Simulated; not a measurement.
**YbNi3B (element-swapped structure): how the settings move a single-point run**

How sensitive is a single-point run of YbNi3B (element-swapped structure) to its settings? A reference run comes first, then four runs with altered input.

Program: an electronic-structure code. Level of theory: reference: DFT r2SCAN, plane waves, PAW, scalar-relativistic, no spin polarisation. These are calculated values, not measurements.

### Step 1. The structure to begin with

The structure is cubic, space group Pm-3m (No. 221). The conventional cell has a = 3.921 Å, b = 3.921 Å, c = 3.921 Å, α = 90.00°, β = 90.00°, γ = 90.00°. Ni (site symmetry 4/mmm) has 2 B at 1.96 Å as nearest neighbours. Yb (site symmetry m-3m) is surrounded by 12 Ni at 2.77 Å. B (site symmetry m-3m) is surrounded by 6 Ni at 1.96 Å.

As a file:

```
Ni Yb B
1.0
     3.92150    0.00000    0.00000
     0.00000    3.92150    0.00000
     0.00000    0.00000    3.92150
Ni Yb B
3 1 1
Direct
  0.00000 0.50000 0.50000
  0.50000 0.00000 0.50000
  0.50000 0.50000 0.00000
  0.00000 0.00000 0.00000
  0.50000 0.50000 0.50000
```

### Step 2. The reference run

input.yaml reads:

```yaml
crystal:
  lattice:
    - [3.9215, 0.0, 0.0]
    - [0.0, 3.9215, 0.0]
    - [0.0, 0.0, 3.9215]
  atoms:
    - { symbol: Ni, position: [0.0, 0.5, 0.5] }
    - { symbol: Ni, position: [0.5, 0.0, 0.5] }
    - { symbol: Ni, position: [0.5, 0.5, 0.0] }
    - { symbol: Yb, position: [0.0, 0.0, 0.0] }
    - { symbol: B, position: [0.5, 0.5, 0.5] }
  symmetry: { tolerance: 0.0003 }
kpoints:
  mp_grid: { grid: [5, 5, 5], shift: [0, 0, 0] }
magnetization:
  spin_polarized: false
scf:
  occupations: { method: fermi_dirac }
hamiltonian:
  pseudopotentials: { kind: paw }
  xc: r2scan
basis:
  ecutwfc: 500
output:
  forces: true
  stress: true
  eigenvalues: true
  write_density: true
  write_potential: true
  elf: true
  volumetric_format: npy
```

Run with:

```bash
dft run input.yaml --threads 1 --pin off --max-ram 2560MiB --backend cpu --events-out ev --progress --plain --runs-dir out
```

What it wrote, cut to the lines that bear on the results:

```text
Warning: RAYON_NUM_THREADS=1 ignored (pool sized by the plan → 1); use --threads N
[...]
Pseudopotentials: kind: paw
Pseudopotential: Ni, paw, valence charge 18, recommended cutoff 500 eV (meta_gga), Ni.paw
Pseudopotential: Yb, paw, valence charge 24, recommended cutoff 500 eV (meta_gga), Yb.paw
Pseudopotential: B, paw, valence charge 3, recommended cutoff 500 eV (meta_gga), B.paw
Functional definition: r2SCAN
[...]
Crystal: 5 atoms, lattice volume = 60.305 Å³
Basis set: ecut = 500 eV, 1551 PW (Γ), exchange–correlation on 120×120×120 points (64 copies of the dense FFT grid, shifted against one another)
Bands: 49, of which v1, the nominal top of the filled ones, is band 41 counted from 1 (40 counted from 0)
Symmetry: 48 space group operations
Space group: Pm-3m (ITA 221), of the structure as read, at distance tolerance 1.2e-3 Å
k-points: 10 of 125
[...]
SCF iter   1: F=—  HF=-31499.614015 eV  |F-HF|=—  |Δ(HF+E_count)|=         —  Δρ=4.62e-2  dr2=1.12e0  dr2_τ=2.34e-1  ethr=1.77e-3  ⟨swp⟩=5.7  Hψ=2097  notcnv=0
[...]
SCF iter  14: F=-31499.748644 eV  HF=-31499.748644 eV  |F-HF|=7.45e-9  |Δ(HF+E_count)|=   2.46e-8  Δρ=7.13e-6  dr2=2.11e-8  dr2_τ=7.00e-10  ethr=1.23e-10  ⟨swp⟩=13.9  Hψ=4511  notcnv=0
[...]
SCF converged after 14 iterations
Free energy (F): -31499.748644 eV
[...]
E sigma→0 (E₀):  -31499.620077 eV
Entropy (-TS):   -0.257134 eV (-51.427 meV/atom)
Fermi energy:    17.586532 eV
[...]
--- Forces (eV/Å), atoms counted from 1 ---
  atom   1  Ni     0.00000000     0.00000000     0.00000000
  atom   2  Ni    -0.00000000    -0.00000000     0.00000000
  atom   3  Ni    -0.00000000    -0.00000000    -0.00000000
  atom   4  Yb     0.00000000     0.00000000    -0.00000000
  atom   5  B      0.00000000    -0.00000000    -0.00000000
[...]
--- Stress (GPa, compression-positive) ---
        5.768862       0.000000       0.000000
        0.000000       5.768862       0.000000
        0.000000       0.000000       5.768862
  P = ⅓ Tr σ = 5.7689 GPa (57.689 kbar)
--- Band table (eV; the first three rows and the last of 10) ---
[...]
```

Wall time 7.4 s (1 thread of Arm Neoverse V2, shared host); peak memory 0.47 GiB.

### Step 3. Changing settings: n_extra_bands 16

Changes to input.yaml since step 2:

```diff
@@ -18,2 +18,3 @@
   occupations: { method: fermi_dirac }
+  n_extra_bands: 16
 hamiltonian:
@@ -27,5 +28 @@
   eigenvalues: true
-  write_density: true
-  write_potential: true
-  elf: true
-  volumetric_format: npy
```

Run with:

```bash
dft run input.yaml --threads 1 --pin off --max-ram 2560MiB --backend cpu --events-out ev --progress --plain --runs-dir out
```

What it wrote, cut to the lines that bear on the results:

```text
Warning: RAYON_NUM_THREADS=1 ignored (pool sized by the plan → 1); use --threads N
scf.n_extra_bands = 16 over 41 filled bands (N_el = 81.0): the run solves 57 bands
[...]
Pseudopotentials: kind: paw
Pseudopotential: Ni, paw, valence charge 18, recommended cutoff 500 eV (meta_gga), Ni.paw
Pseudopotential: Yb, paw, valence charge 24, recommended cutoff 500 eV (meta_gga), Yb.paw
Pseudopotential: B, paw, valence charge 3, recommended cutoff 500 eV (meta_gga), B.paw
Functional definition: r2SCAN
[...]
Crystal: 5 atoms, lattice volume = 60.305 Å³
Basis set: ecut = 500 eV, 1551 PW (Γ), exchange–correlation on 120×120×120 points (64 copies of the dense FFT grid, shifted against one another)
Bands: 57, of which v1, the nominal top of the filled ones, is band 41 counted from 1 (40 counted from 0)
Symmetry: 48 space group operations
[...]
SCF iter  17: F=-31499.748644 eV  HF=-31499.748644 eV  |F-HF|=1.02e-7  |Δ(HF+E_count)|=   3.43e-9  Δρ=1.29e-5  dr2=8.75e-8  dr2_τ=2.36e-10  ethr=1.23e-10  ⟨swp⟩=4.0  Hψ=2256  notcnv=0
[...]
SCF converged after 17 iterations
Free energy (F): -31499.748644 eV
[...]
E sigma→0 (E₀):  -31499.620062 eV
Entropy (-TS):   -0.257164 eV (-51.433 meV/atom)
Fermi energy:    17.586576 eV
[...]
--- Forces (eV/Å), atoms counted from 1 ---
  atom   1  Ni     0.00000000     0.00000000     0.00000000
  atom   2  Ni     0.00000000    -0.00000000     0.00000000
  atom   3  Ni     0.00000000    -0.00000000     0.00000000
  atom   4  Yb    -0.00000000     0.00000000     0.00000000
  atom   5  B      0.00000000    -0.00000000     0.00000000
[...]
--- Stress (GPa, compression-positive) ---
        5.768458       0.000000       0.000000
        0.000000       5.768458       0.000000
        0.000000       0.000000       5.768458
  P = ⅓ Tr σ = 5.7685 GPa (57.685 kbar)
--- Band table (eV; the first three rows and the last of 10) ---
[...]
```

Run time: 8 s. Hardware: 1 thread of Arm Neoverse V2, shared host; peak memory 0.47 GiB.

With the changed band count the energy agrees within 0.5 meV/atom.

### Step 4. Variant: chi_scale 0.3, ecutwfc 600 eV

Changes to input.yaml since step 2:

```diff
@@ -18,2 +18,3 @@
   occupations: { method: fermi_dirac }
+  initial_density: { chi_scale: 0.3 }
 hamiltonian:
@@ -22,3 +23,3 @@
 basis:
-  ecutwfc: 500
+  ecutwfc: "600 eV"
 output:
@@ -27,5 +28 @@
   eigenvalues: true
-  write_density: true
-  write_potential: true
-  elf: true
-  volumetric_format: npy
```

Run with:

```bash
dft run input.yaml --threads 1 --pin off --max-ram 2560MiB --backend cpu --events-out ev --progress --plain --runs-dir out
```

What it wrote, cut to the lines that bear on the results:

```text
Warning: RAYON_NUM_THREADS=1 ignored (pool sized by the plan → 1); use --threads N
[...]
Pseudopotentials: kind: paw
Pseudopotential: Ni, paw, valence charge 18, recommended cutoff 500 eV (meta_gga), Ni.paw
Pseudopotential: Yb, paw, valence charge 24, recommended cutoff 500 eV (meta_gga), Yb.paw
Pseudopotential: B, paw, valence charge 3, recommended cutoff 500 eV (meta_gga), B.paw
Functional definition: r2SCAN
[...]
Crystal: 5 atoms, lattice volume = 60.305 Å³
Basis set: ecut = 600 eV, 2007 PW (Γ), exchange–correlation on 128×128×128 points (64 copies of the dense FFT grid, shifted against one another)
Bands: 49, of which v1, the nominal top of the filled ones, is band 41 counted from 1 (40 counted from 0)
Symmetry: 48 space group operations
Space group: Pm-3m (ITA 221), of the structure as read, at distance tolerance 1.2e-3 Å
k-points: 10 of 125
[...]
SCF iter   1: F=—  HF=-31511.767358 eV  |F-HF|=—  |Δ(HF+E_count)|=         —  Δρ=7.09e-1  dr2=3.17e2  dr2_τ=8.68e-1  ethr=3.10e-3  ⟨swp⟩=5.7  Hψ=2095  notcnv=0
[...]
SCF iter  24: F=-31499.755051 eV  HF=-31499.755051 eV  |F-HF|=7.40e-9  |Δ(HF+E_count)|=  8.37e-10  Δρ=4.22e-6  dr2=1.03e-8  dr2_τ=8.81e-11  ethr=1.23e-10  ⟨swp⟩=12.5  Hψ=2287  notcnv=0
[...]
SCF converged after 24 iterations
Free energy (F): -31499.755051 eV
[...]
E sigma→0 (E₀):  -31499.626498 eV
Entropy (-TS):   -0.257107 eV (-51.421 meV/atom)
Fermi energy:    17.585399 eV
[...]
--- Forces (eV/Å), atoms counted from 1 ---
  atom   1  Ni     0.00000000    -0.00000000     0.00000000
  atom   2  Ni     0.00000000    -0.00000000    -0.00000000
  atom   3  Ni     0.00000000    -0.00000000    -0.00000000
  atom   4  Yb    -0.00000000    -0.00000000     0.00000000
  atom   5  B     -0.00000000    -0.00000000    -0.00000000
[...]
--- Stress (GPa, compression-positive) ---
        5.768043       0.000000       0.000000
       -0.000000       5.768043       0.000000
        0.000000       0.000000       5.768043
  P = ⅓ Tr σ = 5.7680 GPa (57.680 kbar)
--- Band table (eV; the first three rows and the last of 10) ---
[...]
```

Wall time 11 s (1 thread of Arm Neoverse V2, shared host); peak memory 0.51 GiB.

Changing the start and cutoff moves the energy by -1.3 meV/atom. More plane waves (600 against 500 eV) lower the energy, so the reference carries about that much basis error.

### Step 5. Variant: ecutrho_ratio 6

Changes to input.yaml since step 2:

```diff
@@ -23,2 +23,3 @@
   ecutwfc: 500
+  ecutrho_ratio: 6
 output:
@@ -27,5 +28 @@
   eigenvalues: true
-  write_density: true
-  write_potential: true
-  elf: true
-  volumetric_format: npy
```

Run with:

```bash
dft run input.yaml --threads 1 --pin off --max-ram 2560MiB --backend cpu --events-out ev --progress --plain --runs-dir out
```

What it wrote, cut to the lines that bear on the results:

```text
Warning: RAYON_NUM_THREADS=1 ignored (pool sized by the plan → 1); use --threads N
[...]
Pseudopotentials: kind: paw
Pseudopotential: Ni, paw, valence charge 18, recommended cutoff 500 eV (meta_gga), Ni.paw
Pseudopotential: Yb, paw, valence charge 24, recommended cutoff 500 eV (meta_gga), Yb.paw
Pseudopotential: B, paw, valence charge 3, recommended cutoff 500 eV (meta_gga), B.paw
Functional definition: r2SCAN
[...]
Crystal: 5 atoms, lattice volume = 60.305 Å³
Basis set: ecut = 500 eV, 1551 PW (Γ), exchange–correlation on 144×144×144 points (64 copies of the dense FFT grid, shifted against one another)
Bands: 49, of which v1, the nominal top of the filled ones, is band 41 counted from 1 (40 counted from 0)
Symmetry: 48 space group operations
Space group: Pm-3m (ITA 221), of the structure as read, at distance tolerance 1.2e-3 Å
k-points: 10 of 125
[...]
SCF iter   1: F=—  HF=-31499.613845 eV  |F-HF|=—  |Δ(HF+E_count)|=         —  Δρ=4.62e-2  dr2=1.12e0  dr2_τ=2.34e-1  ethr=1.77e-3  ⟨swp⟩=5.7  Hψ=2097  notcnv=0
[...]
SCF iter  14: F=-31499.748649 eV  HF=-31499.748649 eV  |F-HF|=1.03e-8  |Δ(HF+E_count)|=   1.21e-8  Δρ=7.92e-6  dr2=1.53e-8  dr2_τ=7.29e-10  ethr=1.23e-10  ⟨swp⟩=9.3  Hψ=2810  notcnv=0
[...]
SCF converged after 14 iterations
Free energy (F): -31499.748649 eV
[...]
E sigma→0 (E₀):  -31499.620079 eV
Entropy (-TS):   -0.257141 eV (-51.428 meV/atom)
Fermi energy:    17.586535 eV
[...]
--- Forces (eV/Å), atoms counted from 1 ---
  atom   1  Ni     0.00000000    -0.00000000    -0.00000000
  atom   2  Ni     0.00000000    -0.00000000     0.00000000
  atom   3  Ni     0.00000000     0.00000000     0.00000000
  atom   4  Yb    -0.00000000     0.00000000    -0.00000000
  atom   5  B      0.00000000     0.00000000    -0.00000000
[...]
--- Stress (GPa, compression-positive) ---
        5.768871      -0.000000       0.000000
        0.000000       5.768871       0.000000
        0.000000       0.000000       5.768871
  P = ⅓ Tr σ = 5.7689 GPa (57.689 kbar)
--- Band table (eV; the first three rows and the last of 10) ---
[...]
```

Run time: 7 s. Hardware: 1 thread of Arm Neoverse V2, shared host; peak memory 0.57 GiB.

Changing the numerical grids hardly moves the energy: 0.0 meV/atom.

### Step 6. Variant: occupations.method cold, occupations.width 0.005, eigensolver.kind davidson, basis.precision f64

Changes to input.yaml since step 2:

```diff
@@ -17,3 +17,4 @@
 scf:
-  occupations: { method: fermi_dirac }
+  occupations: { method: cold, width: 0.005 }
+  eigensolver: { kind: davidson }
 hamiltonian:
@@ -23,2 +24,3 @@
   ecutwfc: 500
+  precision: f64
 output:
@@ -27,5 +29 @@
   eigenvalues: true
-  write_density: true
-  write_potential: true
-  elf: true
-  volumetric_format: npy
```

Run with:

```bash
dft run input.yaml --threads 1 --pin off --max-ram 2560MiB --backend cpu --events-out ev --progress --plain --runs-dir out
```

What it wrote, cut to the lines that bear on the results:

```text
Warning: RAYON_NUM_THREADS=1 ignored (pool sized by the plan → 1); use --threads N
[...]
Pseudopotentials: kind: paw
Pseudopotential: Ni, paw, valence charge 18, recommended cutoff 500 eV (meta_gga), Ni.paw
Pseudopotential: Yb, paw, valence charge 24, recommended cutoff 500 eV (meta_gga), Yb.paw
Pseudopotential: B, paw, valence charge 3, recommended cutoff 500 eV (meta_gga), B.paw
Functional definition: r2SCAN
[...]
Crystal: 5 atoms, lattice volume = 60.305 Å³
Basis set: ecut = 500 eV, 1551 PW (Γ), exchange–correlation on 120×120×120 points (64 copies of the dense FFT grid, shifted against one another)
Bands: 49, of which v1, the nominal top of the filled ones, is band 41 counted from 1 (40 counted from 0)
Symmetry: 48 space group operations
Space group: Pm-3m (ITA 221), of the structure as read, at distance tolerance 1.2e-3 Å
k-points: 10 of 125
[...]
SCF converged after 22 iterations
Stability not checked: this state was not tested for a lower state beside it, because cold or Methfessel-Paxton smearing, or corrected tetrahedra, fill the levels in a way that the test cannot read (fill_not_monotonic; see scf.lower_state_search)
Free energy (F): -31499.609404 eV
[...]
E sigma→0 (E₀):  -31499.609387 eV
Entropy (-TS):   -0.000049 eV (-0.010 meV/atom)
Fermi energy:    17.605214 eV
[...]
--- Forces (eV/Å), atoms counted from 1 ---
  atom   1  Ni     0.00000000    -0.00000000     0.00000000
  atom   2  Ni     0.00000000    -0.00000000     0.00000000
  atom   3  Ni     0.00000000     0.00000000     0.00000000
  atom   4  Yb    -0.00000000     0.00000000     0.00000000
  atom   5  B      0.00000000    -0.00000000    -0.00000000
[...]
--- Stress (GPa, compression-positive) ---
        5.521459      -0.000000       0.000000
        0.000000       5.521459       0.000000
        0.000000       0.000000       5.521459
  P = ⅓ Tr σ = 5.5215 GPa (55.215 kbar)
--- Band table (eV; the first three rows and the last of 10) ---
[...]
```

It took 11 s on 1 thread of Arm Neoverse V2, shared host; peak memory 0.46 GiB.

Changing the smearing, solver and arithmetic precision moves the energy by +2.1 meV/atom (σ→0 values).

### Step 7. All runs together

```csv
run,ending,energy change,pressure (GPa),gap (eV),force (eV/Å),cycles,time
reference,converged,0,5.8,0.00,0.00,14,7.4 s
1: n_extra_bands 16,converged,0.0 meV/atom,5.8,0.00,0.00,17,8 s
"2: chi_scale 0.3, ecutwfc 600 eV",converged,-1.3 meV/atom,5.8,0.00,0.00,24,11 s
3: ecutrho_ratio 6,converged,0.0 meV/atom,5.8,0.00,0.00,14,7 s
"4: occupations.method cold, occupations.width 0.005, eigensolver.kind davidson, basis.precision f64",converged,+2.1 meV/atom (σ→0),5.5,0.00,0.00,22,11 s
```

Times don't compare one to one where runs were asked for different outputs or read a saved state (see the inputs); cycles may leave out searches for a lower state.

Residual by cycle in the longest SCF loop of each run; runs are numbered as in the table. The quantity is the density residual dr2, in eV.

```csv
cycle,reference,run 1,run 2,run 3,run 4
1,1.12,1.12,317,1.12,237
3,0.859,0.846,42.2,0.859,38.8
5,0.431,0.408,6.38,0.432,8.26
7,0.154,0.193,3.13,0.155,1.63
9,0.00573,2.6e-4,33.7,0.00583,0.0166
11,2.4e-4,0.00179,19.3,2.6e-4,38.3
14,2.1e-8,2.4e-7,4.79,1.5e-8,1.45
16,-,2.7e-7,0.173,-,9.2e-4
18,-,-,0.00862,-,6.4e-4
20,-,-,6.8e-6,-,1.5e-5
22,-,-,7.1e-7,-,3.2e-8
24,-,-,1.0e-8,-,-
```

The pressure spans 5.5 to 5.8 GPa over the reference and the converged variants. The reference leaves spin out although Ni and Yb can carry a moment, so its state need not be the lowest.

The reference has limits of its own: its f shells have neither a U nor exact exchange and are poorly placed; its mesh is coarse for a cell with so small a gap or none; the structure is made up and not relaxed.
